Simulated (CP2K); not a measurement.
# B2SiH6S (SMILES BBS[SiH3]): GFN1-xTB

What is the energy change on altering one bond length of B2SiH6S at GFN1-xTB? 

The calculation is run with CP2K 2026.2.

1 further run of the same task is left out (set aside as unsound or not needed).

## Step 1: The molecule

B2SiH6S: 10 atoms, total charge 0, spin state singlet. As SMILES, `BBS[SiH3]`. The coordinates come from a GFN2-xTB relaxation. This is one conformer, not always the lowest.

Bond lengths: B1–B2 1.634 Å, B2–S3 1.785 Å, S3–Si4 2.162 Å, B1–H5 1.173 Å, B1–H6 1.173 Å, B2–H7 1.179 Å, Si4–H8 1.459 Å, Si4–H9 1.454 Å, Si4–H10 1.457 Å. Some angles: B1–B2–S3 122.0°, B2–S3–Si4 105.8°, B1–B2–H7 122.6°, S3–B2–H7 115.4°, B2–B1–H5 122.4°, B2–B1–H6 122.7°, S3–Si4–H8 107.9°, S3–Si4–H9 103.2°, S3–Si4–H10 108.8°, H5–B1–H6 114.8°.

## Step 2: Energy and forces at GFN1-xTB

Input file job.inp:

```
&GLOBAL
  PROJECT job
  RUN_TYPE ENERGY_FORCE
  PRINT_LEVEL MEDIUM
&END GLOBAL

&FORCE_EVAL
  METHOD QS
  &DFT
    &QS
      METHOD XTB
      EPS_DEFAULT 1.0E-10
      &XTB
        GFN_TYPE 1
        CHECK_ATOMIC_CHARGES F
      &END XTB
    &END QS
    &POISSON
      PERIODIC NONE
      POISSON_SOLVER ANALYTIC
    &END POISSON
    &SCF
      SCF_GUESS ATOMIC
      EPS_SCF 1.0E-06
      MAX_SCF 40
      &OT
        MINIMIZER CG
        PRECONDITIONER FULL_SINGLE_INVERSE
      &END OT
      &OUTER_SCF
        EPS_SCF 1.0E-06
        MAX_SCF 8
      &END OUTER_SCF
    &END SCF
    &PRINT
      &MOMENTS
        PERIODIC F
        REFERENCE COM
        MAX_MOMENT 1
      &END MOMENTS
      &MO_CUBES
        NLUMO 5
        NHOMO -1
        WRITE_CUBE F
      &END MO_CUBES
      &HIRSHFELD OFF
      &END HIRSHFELD
    &END PRINT
  &END DFT
  &SUBSYS
    &CELL
      ABC 18.7 22 20.3
      PERIODIC NONE
    &END CELL
    &COORD
      B      0.320400     2.202830     1.213110
      B     -0.037380     0.908440     0.282120
      S      0.691170    -0.695650     0.570120
      Si    -0.158440    -2.005300    -0.926110
      H      1.224640     2.913910     0.981760
      H     -0.325400     2.512860     2.142240
      H     -0.780240     0.969730    -0.631150
      H     -1.442900    -2.482940    -0.426700
      H      0.830130    -3.065240    -1.038370
      H     -0.321970    -1.258640    -2.167010
    &END COORD
    &TOPOLOGY
      &CENTER_COORDINATES
      &END CENTER_COORDINATES
    &END TOPOLOGY
  &END SUBSYS
  &PRINT
    &FORCES ON
    &END FORCES
  &END PRINT
&END FORCE_EVAL
```

On the command line:

```
OMP_NUM_THREADS=1 cp2k.psmp -i job.inp -o job.out
```

Output (excerpt; [...] marks lines left out):

```text
CP2K| version string:                                       CP2K version 2026.2
[...]
 GLOBAL| Method name                                                        CP2K
[...]
 GLOBAL| Run type                                                   ENERGY_FORCE
[...]
                             - Atoms:                                         10
[...]
                             - Spherical basis functions:                     38
[...]
 Number of electrons:                                                         22
[...]
     1 OT CG       0.80E-01    0.0     0.04598496       -11.5800661578 -1.16E+01
[...]
    12 OT CG       0.10E+00    0.0     0.00000064       -11.6106144530 -7.63E-11
  *** SCF run converged in    12 steps ***
[...]
 TB_DIPOLE| Moment [Debye]         -0.26982676       0.22274743      -0.24292024
 TB_DIPOLE| Derivative [a.u.]       0.00000000       0.00000000       0.00000000
[...]
 ENERGY| Total FORCE_EVAL ( QS ) energy [hartree]            -11.610614453001372
 FORCES| Atomic forces [hartree/bohr]
 FORCES|   Atom     x               y               z               |f|
 FORCES|      1 -3.56534785E-03 -1.28611424E-02 -9.14946575E-03   1.61812674E-02
 FORCES|      2  3.61999414E-03  9.75208496E-03  8.46080440E-03   1.34086811E-02
 FORCES|      3 -1.88358536E-03 -2.09133605E-02 -1.07115423E-02   2.35723075E-02
 FORCES|      4  9.41309292E-03  1.73583597E-02  1.86784767E-02   2.71809577E-02
 FORCES|      5  5.47352813E-03  4.41814808E-03 -2.06059293E-03   7.32977393E-03
 FORCES|      6 -4.43878768E-03  1.59167023E-03  5.63349220E-03   7.34659680E-03
 FORCES|      7 -6.92928500E-03  6.77572383E-03 -6.21432674E-03   1.15127443E-02
 FORCES|      8  2.65653541E-03 -1.34245939E-03 -4.25307263E-03   5.19114673E-03
 FORCES|      9 -3.48641212E-03 -2.37852255E-04 -1.43143104E-03   3.77632599E-03
 FORCES|     10 -8.59732591E-04 -4.54117229E-03  1.04765815E-03   4.73908994E-03
 FORCES| Sum     3.96817995E-17 -9.45424294E-17  2.94902991E-17
 FORCES| Total atomic force                                       1.06689240E-16
[...]
```

It took 1.2 s on 1 thread of Intel Xeon 6975P-C (Granite Rapids), shared host; peak memory 0.2 GiB.

## Step 3: The distorted shape

Input file mol.inp:

```
&GLOBAL
   PROJECT mol
   RUN_TYPE ENERGY_FORCE
   PRINT_LEVEL MEDIUM
&END GLOBAL

&FORCE_EVAL
   METHOD Quickstep
   &DFT
      ! Quickstep
      &QS
         METHOD XTB
         EPS_DEFAULT 1.0E-10
         &XTB
            GFN_TYPE 1
            CHECK_ATOMIC_CHARGES F
         &END XTB
      &END QS
      &POISSON
         PERIODIC NONE
         POISSON_SOLVER ANALYTIC
      &END POISSON
      ! SCF settings
      &SCF
         SCF_GUESS ATOMIC
         EPS_SCF 1.0E-06
         MAX_SCF 40
         &OT
            MINIMIZER CG
            PRECONDITIONER FULL_SINGLE_INVERSE
         &END OT
         &OUTER_SCF
            EPS_SCF 1.0E-06
            MAX_SCF 8
         &END OUTER_SCF
      &END SCF
      &PRINT
         &MOMENTS
            PERIODIC F
            REFERENCE COM
            MAX_MOMENT 1
         &END MOMENTS
         &MO_CUBES
            NLUMO 5
            NHOMO -1
            WRITE_CUBE F
         &END MO_CUBES
         &HIRSHFELD OFF
         &END HIRSHFELD
      &END PRINT
   &END DFT
   ! structure
   &SUBSYS
      ! vacuum box
      &CELL
         ABC 18.7 22 20.9
         PERIODIC NONE
      &END CELL
      &COORD
         B      0.707901     2.016802     0.655601
         B      0.350121     0.722412    -0.275389
         S      1.078671    -0.881678     0.012611
         Si     0.229061    -2.191328    -1.483619
         H      1.612141     2.727882     0.424251
         H     -0.325400     2.512860     2.142240
         H     -0.392739     0.783702    -1.188659
         H     -1.055399    -2.668968    -0.984209
         H      1.217631    -3.251268    -1.595879
         H      0.065531    -1.444668    -2.724519
      &END COORD
      &TOPOLOGY
         &CENTER_COORDINATES
         &END CENTER_COORDINATES
      &END TOPOLOGY
   &END SUBSYS
   ! extra output
   &PRINT
      &FORCES ON
      &END FORCES
   &END PRINT
&END FORCE_EVAL
```

On the command line:

```
OMP_NUM_THREADS=1 cp2k.psmp mol.inp > mol.out
```

Output (excerpt; [...] marks lines left out):

```text
CP2K| version string:                                       CP2K version 2026.2
[...]
 GLOBAL| Method name                                                        CP2K
[...]
 GLOBAL| Run type                                                   ENERGY_FORCE
[...]
                             - Atoms:                                         10
[...]
                             - Spherical basis functions:                     38
[...]
 Number of electrons:                                                         22
[...]
     1 OT CG       0.80E-01    0.0     0.06180746       -11.4910307895 -1.15E+01
[...]
    14 OT CG       0.73E-01    0.0     0.00000070       -11.5399328109 -2.13E-11
  *** SCF run converged in    14 steps ***
[...]
 TB_DIPOLE| Moment [Debye]          0.09699368      -0.28123253      -0.99331581
 TB_DIPOLE| Derivative [a.u.]       0.00000000       0.00000000       0.00000000
[...]
 ENERGY| Total FORCE_EVAL ( QS ) energy [hartree]            -11.539932810890992
 FORCES| Atomic forces [hartree/bohr]
 FORCES|   Atom     x               y               z               |f|
 FORCES|      1 -3.60319702E-02 -1.02768493E-03  3.41242993E-02   4.96369501E-02
 FORCES|      2 -1.10381427E-03  1.11863854E-02  1.44844560E-02   1.83344782E-02
 FORCES|      3 -1.42061778E-03 -1.94195355E-02 -9.59680709E-03   2.17079529E-02
 FORCES|      4  9.13964863E-03  1.68182599E-02  1.78227995E-02   2.61541436E-02
 FORCES|      5  1.03129091E-03  7.37041902E-03  5.10400614E-03   9.02427372E-03
 FORCES|      6  3.60355205E-02 -1.72627158E-02 -5.21182695E-02   6.56724761E-02
 FORCES|      7 -6.15799990E-03  8.08005634E-03 -5.46979164E-03   1.15380628E-02
 FORCES|      8  2.71175429E-03 -1.20114936E-03 -4.05429442E-03   5.02331309E-03
 FORCES|      9 -3.36755209E-03 -1.50704461E-04 -1.31288754E-03   3.61756722E-03
 FORCES|     10 -8.36260111E-04 -4.39333066E-03  1.01648921E-03   4.58627687E-03
 FORCES| Sum    -2.24104589E-16  4.16333634E-17  1.63714528E-16
 FORCES| Total atomic force                                       2.80639717E-16
[...]
```

Wall time 1.1 s (1 thread of Intel Xeon 6975P-C (Granite Rapids), shared host); peak memory 0.19 GiB.

## Step 4: Summary of results

At GFN1-xTB:

| quantity | value |
| --- | --- |
| first shape: total energy | -11.61061 Eh |
| first shape: dipole moment (from atomic charges alone) | 0.43 D |
| first shape: HOMO energy | -11.40 eV |
| first shape: dispersion energy | -8.86 kJ/mol |
| first shape: largest force on an atom | 1.398 eV/Å |
| distorted shape: total energy | -11.53993 Eh |
| distorted shape: dipole moment (from atomic charges alone) | 1.04 D |
| distorted shape: HOMO energy | -11.36 eV |
| distorted shape: dispersion energy | -9.66 kJ/mol |
| distorted shape: largest force on an atom | 3.377 eV/Å |
| energy change with the B1–H6 bond stretched from 1.173 to 1.877 Å | 1.923 eV |

What this shows: One bond (distorted shape) is far stretched, which a spin-restricted single reference describes badly. With the B1–H6 bond stretched from 1.173 to 1.877 Å the energy rises by 1.92 eV (44 kcal/mol). The first shape isn't relaxed at this level, so the change isn't measured from a minimum. A restricted reference can't describe the breaking bond well at this length. The largest force (first shape) is 1.40 eV/Å: the shape isn't a stationary point for this species at this level. The dipole (first shape) comes from point charges on the atoms alone, without atomic dipoles, so it is partial. The dipole (distorted shape) comes from point charges on the atoms alone, without atomic dipoles, so it is partial.
